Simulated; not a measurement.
# ZnC4: from a guess to a relaxed structure, part 2 of 2

Aim: relax a trial structure of ZnC4 and see where it ends.

DFT PBE, scalar-relativistic, plane waves, PAW. The steps go on from the part before.

## Step 4: Final relaxation

The end of the coarse run is made exact in the group found at a tolerance of 0.06 Å and reduced to its primitive cell.

input.yaml reads:

```yaml
crystal:
  lattice:
    - [4.1826389653, 0.0, 0.0]
    - [-2.0913194827, 3.6222715988, 0.0]
    - [0.0, 0.0, 4.0784732044]
  atoms:
    - { symbol: Zn, position: [0.0, 0.0, 0.0] }
    - { symbol: C, position: [0.5, 0.0, 0.0] }
    - { symbol: C, position: [0.0, 0.5, 0.0] }
    - { symbol: C, position: [0.5, 0.5, 0.0] }
    - { symbol: C, position: [0.0, 0.0, 0.5] }
basis:
  ecutwfc: 420
kpoints:
  mp_grid: { grid: [12, 12, 10] }
hamiltonian:
  xc: pbe
scf:
  occupations: { method: gaussian, width: 0.1 }
output:
  forces: true
  stress: true
  eigenvalues: true
  write_density: true
  write_potential: true
  elf: true
  volumetric_format: npy
relax:
  adjacent_minimum: "off"
  f_tol: 0.01
  max_steps: 80
  cell: { stress_tol: 0.05 }
```

Started as:

```console
$ dft run input.yaml --threads 1 --pin off --max-ram 2048MiB --backend cpu --events-out ev --progress --plain --runs-dir out
```

The log of the run:

```text
Warning: RAYON_NUM_THREADS=1 ignored (pool sized by the plan → 1); use --threads N
Engine: dft, aarch64-unknown-linux-gnu
Pseudopotentials: kind: paw
Pseudopotential: Zn, paw, valence charge 12, recommended cutoff 420 eV (normal), Zn.paw
Pseudopotential: C, paw, valence charge 4, recommended cutoff 420 eV (normal), C.paw
Functional definition: PBE
  parameter kappa = 0.804
  parameter beta = 0.06672455060314922
  exchange = pbe_x(kappa = kappa, mu = beta*pi^2/3)
  correlation = pbe_c(beta = beta)
Crystal: 5 atoms, lattice volume = 61.792 Å³
Basis set: ecut = 420 eV, 1183 PW (Γ), exchange–correlation on 60×60×60 points (8 copies of the dense FFT grid, shifted against one another)
Bands: 19, of which v1, the nominal top of the filled ones, is band 14 counted from 1 (13 counted from 0)
Symmetry: 24 space group operations
Space group: P6/mmm (ITA 191), of the structure as read, at distance tolerance 4.0e-5 Å
k-points: 114 of 1440
Non-local potential: Zn, projectors of the file, l = 0: 2, l = 1: 2, l = 2: 3, l = 3: 1
Non-local potential: C, projectors of the file, l = 0: 2, l = 1: 2, l = 2: 1
PAW form: soft (Blöchl's): semilocal exchange-correlation on the pseudo side does not see the compensation charge
PAW one-centre angular grid: Zn, 590 points (default); XC on 64 Gauss nodes
PAW one-centre angular grid: C, 110 points (default); XC on 64 Gauss nodes
Initial density: superposition of atomic densities (neutral atoms: chi_scale 0, normalization atom), corrected by the library's trained network
Initial wavefunctions: pseudopotential atomic-orbital guess
Functional: x = pbe(κ = 0.804, μ = 0.2195149727645171), c = pbe(β = 0.06672455060314922)
SCF iter   1: F=—  HF=-4303.858769 eV  |F-HF|=—  |Δ(HF+E_count)|=         —  Δρ=1.29e-2  dr2=8.39e-2  ethr=1.77e-3  ⟨swp⟩=5.7  Hψ=10705  notcnv=0
preconditioner: auto → LDOS  [metal: Δε(μ)=0.009 eV  Ē_g=8.138 eV  σ=0.100 eV  W_gap=0.05  n_scr=20 (ndim 8)  ℏωp=25.0 eV  f_vac=0.043  D(μ)=3.17/eV (n_scr^D=26)  β→1.0]
SCF iter   2: F=—  HF=-4303.856198 eV  |F-HF|=—  |Δ(HF+E_count)|=   2.57e-3  Δρ=9.63e-3  dr2=2.82e-2  ethr=2.99e-4  ⟨swp⟩=2.0  Hψ=4855  notcnv=0  defer=32
SCF iter   3: F=—  HF=-4303.848027 eV  |F-HF|=—  |Δ(HF+E_count)|=   8.17e-3  Δρ=4.33e-3  dr2=8.52e-3  ethr=1.01e-4  ⟨swp⟩=2.0  Hψ=3947  notcnv=0  defer=34
SCF iter   4: F=—  HF=-4303.845935 eV  |F-HF|=—  |Δ(HF+E_count)|=   2.09e-3  Δρ=1.56e-3  dr2=1.25e-3  ethr=3.04e-5  ⟨swp⟩=2.5  Hψ=3863  notcnv=0  defer=19
SCF iter   5: F=—  HF=-4303.845683 eV  |F-HF|=—  |Δ(HF+E_count)|=   2.52e-4  Δρ=1.55e-4  dr2=1.26e-5  ethr=4.46e-6  ⟨swp⟩=2.6  Hψ=3618  notcnv=0  defer=19
SCF iter   6: F=—  HF=-4303.845699 eV  |F-HF|=—  |Δ(HF+E_count)|=   1.55e-5  Δρ=3.99e-5  dr2=9.59e-7  ethr=4.48e-8  ⟨swp⟩=2.3  Hψ=3636  notcnv=0  defer=19
SCF iter   7: F=-4303.845699 eV  HF=-4303.845699 eV  |F-HF|=1.11e-8  |Δ(HF+E_count)|=   4.68e-8  Δρ=6.53e-6  dr2=2.47e-8  ethr=3.57e-10  ⟨swp⟩=10.5  Hψ=16481  notcnv=0
SCF 1 converged in 7 iterations: F = -4303.845699 eV  dr2 = 2.47e-8
relax step   1: F+E_penalty+E_count = -4303.84569860 eV  Δ(F+E_penalty+E_count) = +0.000e0 eV  max|allowed force component| = 5.391e-31 eV/Å  Δτ_max = 0.0000 Å  P = -0.280 GPa  Ω = 61.792 Å³  (7 SCF iters, dr2 threshold 1.00e-7 eV, accepted)
Crystal: 5 atoms, lattice volume = 61.645 Å³
Initial density: handed on by an earlier stage of this run
Initial wavefunctions: those handed on with the density
iter 1 solved again at ethr=2.35e-6 eV; its pass at ethr=3.10e-3 eV (dr2=6.58e-4 eV) is discarded
SCF iter   1: F=—  HF=-4303.847364 eV  |F-HF|=—  |Δ(HF+E_count)|=         —  Δρ=7.58e-4  dr2=6.91e-4  ethr=2.35e-6  ⟨swp⟩=2.2  Hψ=13261  notcnv=0
preconditioner: auto → LDOS  [metal: Δε(μ)=0.014 eV  Ē_g=8.015 eV  σ=0.100 eV  W_gap=0.08  n_scr=20 (ndim 8)  ℏωp=25.0 eV  f_vac=0.037  D(μ)=3.24/eV (n_scr^D=26)  β→1.0]
SCF iter   2: F=—  HF=-4303.847297 eV  |F-HF|=—  |Δ(HF+E_count)|=   6.76e-5  Δρ=2.47e-4  dr2=1.96e-5  ethr=2.35e-6  ⟨swp⟩=1.4  Hψ=2368  notcnv=0
SCF iter   3: F=—  HF=-4303.847315 eV  |F-HF|=—  |Δ(HF+E_count)|=   1.83e-5  Δρ=2.81e-4  dr2=3.17e-5  ethr=7.02e-8  ⟨swp⟩=2.0  Hψ=3648  notcnv=0
SCF iter   4: F=—  HF=-4303.847304 eV  |F-HF|=—  |Δ(HF+E_count)|=   1.11e-5  Δρ=4.25e-5  dr2=1.79e-6  ethr=7.02e-8  ⟨swp⟩=2.0  Hψ=3308  notcnv=0
SCF iter   5: F=-4303.847304 eV  HF=-4303.847304 eV  |F-HF|=1.61e-8  |Δ(HF+E_count)|=   1.11e-7  Δρ=6.14e-6  dr2=3.76e-8  ethr=1.79e-9  ⟨swp⟩=9.6  Hψ=16203  notcnv=0
SCF 2 converged in 5 iterations: F = -4303.847304 eV  dr2 = 3.76e-8
relax step   2: F+E_penalty+E_count = -4303.84730391 eV  Δ(F+E_penalty+E_count) = -1.605e-3 eV  max|allowed force component| = 8.152e-31 eV/Å  Δτ_max = 0.0000 Å  P = -0.131 GPa  Ω = 61.645 Å³  energy of the carried Pulay correction = +3.722e-4 eV  (5 SCF iters, dr2 threshold 5.00e-7 eV, accepted)
Crystal: 5 atoms, lattice volume = 61.422 Å³
iter 1 solved again at ethr=1.49e-5 eV; its pass at ethr=3.10e-3 eV (dr2=4.17e-3 eV) is discarded
SCF iter   1: F=—  HF=-4303.849527 eV  |F-HF|=—  |Δ(HF+E_count)|=         —  Δρ=1.86e-3  dr2=4.32e-3  ethr=1.49e-5  ⟨swp⟩=2.3  Hψ=13570  notcnv=0
preconditioner: auto → LDOS  [metal: Δε(μ)=0.021 eV  Ē_g=8.017 eV  σ=0.100 eV  W_gap=0.12  n_scr=20 (ndim 8)  ℏωp=25.1 eV  f_vac=0.035  D(μ)=3.23/eV (n_scr^D=26)  β→1.0]
SCF iter   2: F=—  HF=-4303.849102 eV  |F-HF|=—  |Δ(HF+E_count)|=   4.25e-4  Δρ=5.71e-4  dr2=1.05e-4  ethr=1.49e-5  ⟨swp⟩=1.2  Hψ=2211  notcnv=0
SCF iter   3: F=—  HF=-4303.849153 eV  |F-HF|=—  |Δ(HF+E_count)|=   5.11e-5  Δρ=6.88e-4  dr2=1.86e-4  ethr=3.73e-7  ⟨swp⟩=2.0  Hψ=3688  notcnv=0
SCF iter   4: F=—  HF=-4303.849084 eV  |F-HF|=—  |Δ(HF+E_count)|=   6.85e-5  Δρ=1.01e-4  dr2=1.02e-5  ethr=3.73e-7  ⟨swp⟩=2.0  Hψ=3361  notcnv=0
SCF iter   5: F=-4303.849083 eV  HF=-4303.849084 eV  |F-HF|=2.74e-8  |Δ(HF+E_count)|=   5.99e-7  Δρ=1.24e-5  dr2=1.41e-7  ethr=1.79e-9  ⟨swp⟩=8.0  Hψ=15281  notcnv=0
SCF 3 converged in 5 iterations: F = -4303.849083 eV  dr2 = 1.41e-7
relax step   3: F+E_penalty+E_count = -4303.84908349 eV  Δ(F+E_penalty+E_count) = -1.780e-3 eV  max|allowed force component| = 1.972e-30 eV/Å  Δτ_max = 0.0000 Å  P = +0.027 GPa  Ω = 61.422 Å³  energy of the carried Pulay correction = +9.759e-4 eV  (5 SCF iters, dr2 threshold 5.00e-7 eV, accepted)
Crystal: 5 atoms, lattice volume = 61.445 Å³
iter 1 solved again at ethr=3.33e-8 eV; its pass at ethr=3.10e-3 eV (dr2=9.31e-6 eV) is discarded
SCF iter   1: F=—  HF=-4303.849012 eV  |F-HF|=—  |Δ(HF+E_count)|=         —  Δρ=9.24e-5  dr2=9.83e-6  ethr=3.33e-8  ⟨swp⟩=2.1  Hψ=13300  notcnv=0
preconditioner: auto → LDOS  [metal: Δε(μ)=0.006 eV  Ē_g=8.021 eV  σ=0.100 eV  W_gap=0.03  n_scr=20 (ndim 8)  ℏωp=25.1 eV  f_vac=0.035  D(μ)=3.22/eV (n_scr^D=26)  β→1.0]
SCF iter   2: F=—  HF=-4303.849031 eV  |F-HF|=—  |Δ(HF+E_count)|=   1.82e-5  Δρ=2.84e-5  dr2=2.53e-7  ethr=3.33e-8  ⟨swp⟩=1.6  Hψ=2592  notcnv=0
SCF iter   3: F=—  HF=-4303.849030 eV  |F-HF|=—  |Δ(HF+E_count)|=   3.32e-7  Δρ=2.97e-5  dr2=3.59e-7  ethr=2.41e-11  ⟨swp⟩=9.9  Hψ=17202  notcnv=0
SCF iter   4: F=—  HF=-4303.849030 eV  |F-HF|=—  |Δ(HF+E_count)|=   1.27e-7  Δρ=4.53e-6  dr2=2.08e-8  ethr=9.05e-10  ⟨swp⟩=2.0  Hψ=3309  notcnv=0
SCF iter   5: F=-4303.849030 eV  HF=-4303.849030 eV  |F-HF|=1.82e-12  |Δ(HF+E_count)|=   1.55e-9  Δρ=5.21e-7  dr2=2.02e-10  ethr=2.41e-11  ⟨swp⟩=7.0  Hψ=11921  notcnv=0
SCF 4 converged in 5 iterations: F = -4303.849030 eV  dr2 = 2.02e-10
relax step   4: F+E_penalty+E_count = -4303.84903021 eV  Δ(F+E_penalty+E_count) = +5.328e-5 eV  max|allowed force component| = 3.708e-30 eV/Å  Δτ_max = 0.0000 Å  P = -0.002 GPa  Ω = 61.445 Å³  energy of the carried Pulay correction = +9.193e-4 eV  (5 SCF iters, dr2 threshold 6.76e-9 eV, accepted)
Initial wavefunctions: pseudopotential atomic-orbital guess (no wavefunctions were taken with the density)
iter 1 solved again at ethr=1.29e-7 eV; its pass at ethr=3.10e-3 eV (dr2=3.61e-5 eV) is discarded
SCF iter   1: F=—  HF=-4303.848157 eV  |F-HF|=—  |Δ(HF+E_count)|=         —  Δρ=7.34e-5  dr2=1.74e-7  ethr=1.29e-7  ⟨swp⟩=3.3  Hψ=16887  notcnv=0
preconditioner: auto → LDOS  [metal: Δε(μ)=0.004 eV  Ē_g=8.020 eV  σ=0.100 eV  W_gap=0.02  n_scr=20 (ndim 8)  ℏωp=25.1 eV  f_vac=0.035  D(μ)=3.22/eV (n_scr^D=26)  β→1.0]
SCF iter   2: F=—  HF=-4303.848222 eV  |F-HF|=—  |Δ(HF+E_count)|=   6.42e-5  Δρ=1.89e-5  dr2=1.51e-7  ethr=6.22e-10  ⟨swp⟩=2.0  Hψ=3782  notcnv=0
SCF iter   3: F=—  HF=-4303.848221 eV  |F-HF|=—  |Δ(HF+E_count)|=   5.73e-8  Δρ=9.99e-6  dr2=2.82e-8  ethr=5.40e-10  ⟨swp⟩=2.0  Hψ=3438  notcnv=0
SCF iter   4: F=—  HF=-4303.848221 eV  |F-HF|=—  |Δ(HF+E_count)|=   5.08e-9  Δρ=1.30e-6  dr2=6.19e-10  ethr=1.01e-10  ⟨swp⟩=2.1  Hψ=3371  notcnv=0
SCF iter   5: F=—  HF=-4303.848221 eV  |F-HF|=—  |Δ(HF+E_count)|=   2.38e-9  Δρ=4.79e-7  dr2=1.03e-10  ethr=2.21e-12  ⟨swp⟩=2.7  Hψ=3709  notcnv=0
SCF iter   6: F=-4303.848221 eV  HF=-4303.848221 eV  |F-HF|=1.64e-11  |Δ(HF+E_count)|=  6.62e-10  Δρ=8.72e-8  dr2=3.52e-12  ethr=1.00e-12  ⟨swp⟩=6.1  Hψ=10398  notcnv=0
SCF 5 converged in 6 iterations: F = -4303.848221 eV  dr2 = 3.52e-12
relax step   5: F+E_penalty+E_count = -4303.84822147 eV  Δ(F+E_penalty+E_count) = +8.087e-4 eV  max|allowed force component| = 4.418e-30 eV/Å  Δτ_max = 0.0000 Å  P = -0.018 GPa  Ω = 61.445 Å³  stress off target by 4.79e-2 GPa  SCF on the basis re-selected at this cell (its energy is not comparable with the rows above)  (6 SCF iters)
basis re-selected at this cell: Δ(F+E_penalty+E_count) = +8.087e-4 eV, ΔP = -0.015 GPa vs the last step (what re-selecting the basis moved, of the pressure what is left beyond the Pulay correction that the steps carried, after the strain that the cell walked since its last selection, with what the two solves' SCF thresholds leave and, on support functions, any second-order correction that the steps lacked; it is no measure of the basis error at this ecutwfc). This SCF's stress stands 4.79e-2 GPa from its target on what of the cell is left free (relax.cell.stress_tol is 5.00e-2 GPa) and its largest allowed force component is 4.42e-30 eV/Å (relax.f_tol is 1.00e-2 eV/Å): within both
SCF converged after 6 iterations
Free energy (F): -4303.848221 eV
Harris-Foulkes:  -4303.848221 eV  (|F-HF|=1.64e-11)
Internal energy: -4303.832111 eV  (E = F + TS)
E sigma→0 (E₀):  -4303.840166 eV
Entropy (-TS):   -0.016110 eV (-3.222 meV/atom)
Fermi energy:    5.520726 eV
--- Per-component energies (eV) ---
  E_band       = -26.778703
  E_kinetic    = 438.453932
  E_local      = -2574.411118  (includes V_loc(G=0)·N_el)
  E_nonlocal   = 723.717664
  E_hartree    = 1032.637247
  E_xc         = -318.990540
  E_vxc        = -276.176614  (∫ρ·V_xc dr)
  E_paw        = -2211.660392  (= ΣΔE_a)
  E_vpaw       = -403.636795  (= ΣTr[D̂ρ^β])
  E_aug_tail   = -0.000307  (compensation charges beyond the density's cutoff)
  E_ewald      = -1393.578596
  E_smearing   = -0.016110  (= −TS)
  E_closure    = -0.000000  (closes the sum)
  Σ components = -4303.848221   (vs F -4303.848221, Δ=0.00e0)
--- Forces (eV/Å), atoms counted from 1 ---
  atom   1  Zn     0.00000000     0.00000000     0.00000000
  atom   2  C     -0.00000000     0.00000000     0.00000000
  atom   3  C      0.00000000     0.00000000     0.00000000
  atom   4  C      0.00000000     0.00000000     0.00000000
  atom   5  C      0.00000000     0.00000000     0.00000000
  max |Σ_I F_I| component: 1.05e-30 eV/Å
--- Stress (GPa, compression-positive) ---
       -0.002429      -0.000000      -0.000000
        0.000000      -0.002429      -0.000000
       -0.000000      -0.000000      -0.047934
  P = ⅓ Tr σ = -0.0176 GPa (-0.176 kbar)
--- Band table (eV; the first three rows and the last of 114) ---
  k-point 0: bands = ["-9.3839", "-4.6461", "-3.2681", "-3.2681", "-1.6427", "-1.6427", "-0.6737", "0.1441", "0.1955", "0.1955", "0.9031", "1.0102", "1.0102", "5.7116", "6.3668", "6.3668", "7.3307", "7.3307", "9.8322"]
  k-point 1: bands = ["-9.3564", "-4.6323", "-3.2651", "-3.2651", "-1.6559", "-1.6559", "-0.6688", "-0.3779", "0.2268", "0.2268", "1.0159", "1.0159", "1.3704", "5.5626", "6.3164", "6.3164", "7.2842", "7.2842", "10.1054"]
  k-point 2: bands = ["-9.2821", "-4.5940", "-3.2572", "-3.2572", "-1.6891", "-1.6891", "-1.1230", "-0.6563", "0.3084", "0.3084", "1.0311", "1.0311", "1.9771", "5.1900", "6.1845", "6.1845", "7.1623", "7.1623", "10.4426"]
  k-point 113: bands = ["-6.5116", "-6.5116", "-4.6856", "-3.9735", "-2.3586", "-2.1464", "-2.1464", "-1.9508", "-1.9508", "3.0870", "3.0870", "3.1726", "3.9515", "3.9515", "6.9825", "7.3451", "7.3451", "7.7830", "9.4028"]
--- Relaxed structure (4 steps of the walk, 4 accepted, 1 SCFs on fresh bases) ---
  F+E_penalty+E_count = -4303.84822147 eV   max|allowed force component| = 4.418e-30 eV/Å   (the final SCF, on the basis selected at the relaxed cell)
  cell:  # Å, volume = 61.4452 Å³
    - [4.190415370426184, 2.8921229110254203e-11, 0.0]
    - [-2.095207685238138, 3.629006163183393, 0.0]
    - [0.0, 0.0, 4.040572627111315]
  atoms:
    - { symbol: Zn, position: [-2.9647168000346655e-38, -3.530761895715073e-37, 0.0] }
    - { symbol: C, position: [0.49999999999999994, -1.6155871338926322e-27, 0.0] }
    - { symbol: C, position: [0.0, 0.4999999999999999, 0.0] }
    - { symbol: C, position: [0.4999999999999999, 0.49999999999999994, 0.0] }
    - { symbol: C, position: [8.074729251702356e-39, 3.2192240813887827e-37, 0.5] }
```

Wall time 51 s (1 thread of Arm Neoverse V1, shared host); peak memory 0.4 GiB.

The steps of the relaxation:

| step | E - E(step 1) (eV/cell) | largest force component (eV/Å) | pressure (GPa) | volume (Å³) |
| --- | --- | --- | --- | --- |
| 1 | 0.0000 | 0.0000 | -0.28 | 61.79 |
| 2 | -0.0016 | 0.0000 | -0.13 | 61.65 |
| 3 | -0.0034 | 0.0000 | 0.03 | 61.42 |
| 4 | -0.0033 | 0.0000 | 0.00 | 61.45 |
| 5 | -0.0025 | 0.0000 | -0.02 | 61.45 |

Step 1 is the start. Step 5 repeats the geometry before it on a plane-wave basis chosen anew for that cell, so its energy need not be comparable with the rows above.

|  | before | after | change |
| --- | --- | --- | --- |
| a (Å) | 4.183 | 4.190 | +0.2 % |
| b (Å) | 4.183 | 4.190 | +0.2 % |
| c (Å) | 4.078 | 4.041 | -0.9 % |
| volume (Å³/atom) | 12.36 | 12.29 | -0.6 % |
| shortest distance (Å) | 2.039 | 2.020 | -0.9 % |
| space group (0.01 Å) | P6/mmm | P6/mmm | same |

The run keeps the 24 symmetry operations of the start, so it could not have lowered the symmetry.

Density in a lattice plane of the grid's cell (edges 4.19 and 4.19 Å, at 0.000 of the third edge), which holds Zn and C.

Ten even steps from ' ' (0.36 e/Å³) to '@' (45.62 e/Å³):
```
**--..                                    ..--**
..                                        ....::
                                                
                                                
                                                
                                                
                                                
                                                
                                                
                                                
                                                
                                                
                                                
                                                
                                                
                                                
                                                
..::....                                        
****--..                                    ..--
@@**--                                      --**
```
Columns run along the first of these edges and rows up along the second, over one cell in 24 and 20 even steps from the bottom left corner. Atoms in the plane (fractional): Zn at (1.00, 1.00), C at (0.50, 0.00), C at (1.00, 0.50), C at (0.50, 0.50).

ELF in the same plane.

Ten even steps from '0' (0.00) to '9' (0.83):
```
000123589853368984211000
001124699866789853211000
112234689888887532211000
223345677887765443222111
356665555555566665322223
789886543345789997533345
999987533467899998644579
877887544688777998656899
335787557875336898667986
136887568863136886578863
368976689863357875578753
899865689977788644578877
997544689999876433578999
754333579998754334568898
332222356666555555556665
211122234456778877654332
100011223578888898643221
000011235898766899642110
000011248986335898532100
000012379963136997321000
```
Columns run along the first of these edges and rows up along the second, over one cell in 24 and 20 even steps from the bottom left corner. Atoms in the plane (fractional): Zn at (1.00, 1.00), C at (0.50, 0.00), C at (1.00, 0.50), C at (0.50, 0.50).

Both are smooth fields of the valence electrons: close to the nuclei they are not physical.

Outside the cores ELF peaks at 0.90 on the C–Zn line, 0.7 Å from C; 0.84 beside C, off the lines to its neighbours, 0.8 Å from C; 0.83 in the shell around C, 0.6 Å from C.

## Step 5: Changed: dispersion d4

input.yaml reads:

```yaml
crystal:
  lattice:
    - [4.1904153704, 0.0, 0.0]
    - [-2.0952076852, 3.6290061632, 0.0]
    - [0.0, 0.0, 4.0405726271]
  atoms:
    - { symbol: Zn, position: [0.0, 0.0, 0.0] }
    - { symbol: C, position: [0.5, 0.0, 0.0] }
    - { symbol: C, position: [0.0, 0.5, 0.0] }
    - { symbol: C, position: [0.5, 0.5, 0.0] }
    - { symbol: C, position: [0.0, 0.0, 0.5] }
basis:
  ecutwfc: 420
kpoints:
  mp_grid: { grid: [12, 12, 10] }
hamiltonian:
  xc: pbe
  dispersion: d4
scf:
  occupations: { method: gaussian, width: 0.1 }
output:
  forces: true
  eigenvalues: true
  stress: true
```

Started as:

```console
$ dft run input.yaml --threads 1 --pin off --max-ram 2048MiB --backend cpu --events-out ev --progress --plain --runs-dir out
```

The log of the run (excerpt; [...] marks lines left out):

```text
Warning: RAYON_NUM_THREADS=1 ignored (pool sized by the plan → 1); use --threads N
[...]
[... 4 set-up lines as earlier in the session ...]
[...]
Crystal: 5 atoms, lattice volume = 61.445 Å³
Basis set: ecut = 420 eV, 1183 PW (Γ), exchange–correlation on 60×60×60 points (8 copies of the dense FFT grid, shifted against one another)
Bands: 19, of which v1, the nominal top of the filled ones, is band 14 counted from 1 (13 counted from 0)
[... 1 set-up line as earlier in the session ...]
Space group: P6/mmm (ITA 191), of the structure as read, at distance tolerance 3.9e-5 Å
k-points: 114 of 1440
[...]
SCF iter   1: F=—  HF=-4304.801775 eV  |F-HF|=—  |Δ(HF+E_count)|=         —  Δρ=1.27e-2  dr2=7.88e-2  ethr=1.77e-3  ⟨swp⟩=5.7  Hψ=10660  notcnv=0
[...]
SCF converged after 7 iterations
Free energy (F): -4304.789112 eV
[...]
E sigma→0 (E₀):  -4304.781057 eV
Entropy (-TS):   -0.016110 eV (-3.222 meV/atom)
Fermi energy:    5.520804 eV
[...]
--- Forces (eV/Å), atoms counted from 1 ---
  atom   1  Zn    -0.00000000     0.00000000     0.00000000
  atom   2  C     -0.00000000     0.00000000     0.00000000
  atom   3  C      0.00000000     0.00000000     0.00000000
  atom   4  C      0.00000000     0.00000000     0.00000000
  atom   5  C      0.00000000    -0.00000000     0.00000000
[...]
--- Stress (GPa, compression-positive) ---
       -2.456200      -0.000000       0.000000
       -0.000000      -2.456200       0.000000
        0.000000       0.000000      -2.599158
  P = ⅓ Tr σ = -2.5039 GPa (-25.039 kbar)
--- Band table (eV; the first three rows and the last of 114) ---
  k-point 0: bands = ["-9.3838", "-4.6461", "-3.2681", "-3.2681", "-1.6427", "-1.6427", "-0.6736", "0.1440", "0.1956", "0.1956", "0.9032", "1.0102", "1.0102", "5.7117", "6.3669", "6.3669", "7.3308", "7.3308", "9.8322"]
[...]
```

It took 8.4 s on 1 thread of Arm Neoverse V1, shared host; peak memory 0.39 GiB.

```csv
run,ending,energy change,pressure (GPa),gap (eV),force (eV/Å),cycles,time
step 4,converged,0,0.0,0.00,0.00,-,51 s
variant,converged,-188.2 meV/atom (offset of the dispersion model),-2.5,0.00,0.00,7,8.4 s
```

Changing the dispersion term moves the energy by -188.2 meV/atom, and the pressure goes from 0.0 to -2.5 GPa. The dispersion term adds attraction between atoms and pulls the pressure down.

## Step 6: Results

What follows sums up all 2 parts. Changes of volume or cell count from the first structure of part 1.

| quantity | value |
| --- | --- |
| symmetry at the end (tolerance 0.05 Å) | space group P6/mmm (No. 191) |
| conventional cell | a = 4.190 Å, b = 4.190 Å, c = 4.041 Å, α = 90.00°, β = 90.00°, γ = 120.00° |
| volume | 12.29 Å³/atom |
| energy over the elements | +3.79 eV/atom |
| gap on the mesh | none (metal) |

The space group P6/mmm (No. 191) is kept, and the volume per atom grows by 11.7 % from the first guess. With a positive formation energy it can't be a ground state. No finished test with a distortion of lower symmetry is shown, so the end may be a saddle point.
